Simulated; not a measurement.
Run this with the program, Python API and show what comes out.

Script `bde_ch3alclfo.py`:
```python
"""Cost of removing each kind of hydrogen from CH3AlClFO, fragments frozen."""

import logging
import sys

import dft

logging.basicConfig(stream=sys.stdout, format="[%(levelname)s] %(message)s")
log = logging.getLogger("run")
log.setLevel(logging.INFO)


def energy(molecule, charge=0, unpaired=0):
    calc = (
        molecule.calculation()
        .basis(gaussian="6-31G*")
        .functional("r2scan0")
    )
    if charge:
        calc = calc.charge(charge)
    if unpaired:
        calc = calc.spin("collinear", total=unpaired)
    report = calc.run().report
    if report["published_state_doubts"]:
        print("  doubts:", report["published_state_doubts"])
    return report["free_energy_ev"]

GEOMETRY = """
C    -0.48800   -0.37220    1.08170
O     0.75700    0.04670    0.68680
Al    0.78450    0.30800   -1.16210
F     1.28160   -1.06190   -2.24210
Cl    0.34920    2.28430   -2.01670
H    -0.55070   -0.45990    2.16780
H    -0.80490   -1.28980    0.60350
H    -1.23660    0.48780    0.82530
"""

def without(molecule, index):
    rest = dft.Crystal.molecule()
    for i, site in enumerate(molecule.cartesian_sites):
        if i != index:
            rest = rest.atom(site.symbol, site.position_ang)
    return rest

system = dft.Crystal.molecule()
for line in GEOMETRY.strip().splitlines():
    symbol, *xyz = line.split()
    system = system.atom(symbol, [float(v) for v in xyz])

whole = energy(system, 0)
hydrogen = energy(dft.Crystal.molecule().atom("H", (0, 0, 0)), 0, 1)
log.info(f"E(molecule) = {whole:.5f} eV, E(H) = {hydrogen:.5f} eV")
for index in [7]:
    radical = energy(without(system, index), 0, 1)
    log.info(f"H{index}: homolysis {96.485332 * (radical + hydrogen - whole):.1f} kJ/mol")
```

```console
$ python bde_ch3alclfo.py
[INFO] E(molecule) = -24966.90897 eV, E(H) = -13.55743 eV
[INFO] H7: homolysis 401.0 kJ/mol
```

Reading the output:
- Total energies depend on the basis set; only differences at equal settings carry meaning.
- The geometry is a force-field or estimated start, not a minimum of this method, and the basis set is short of its limit. All parts are taken at fixed geometry, without zero-point energy.
- It ran for 16 s on 1 thread of Arm Neoverse V1, on a shared host, peak memory 0.34 GiB.
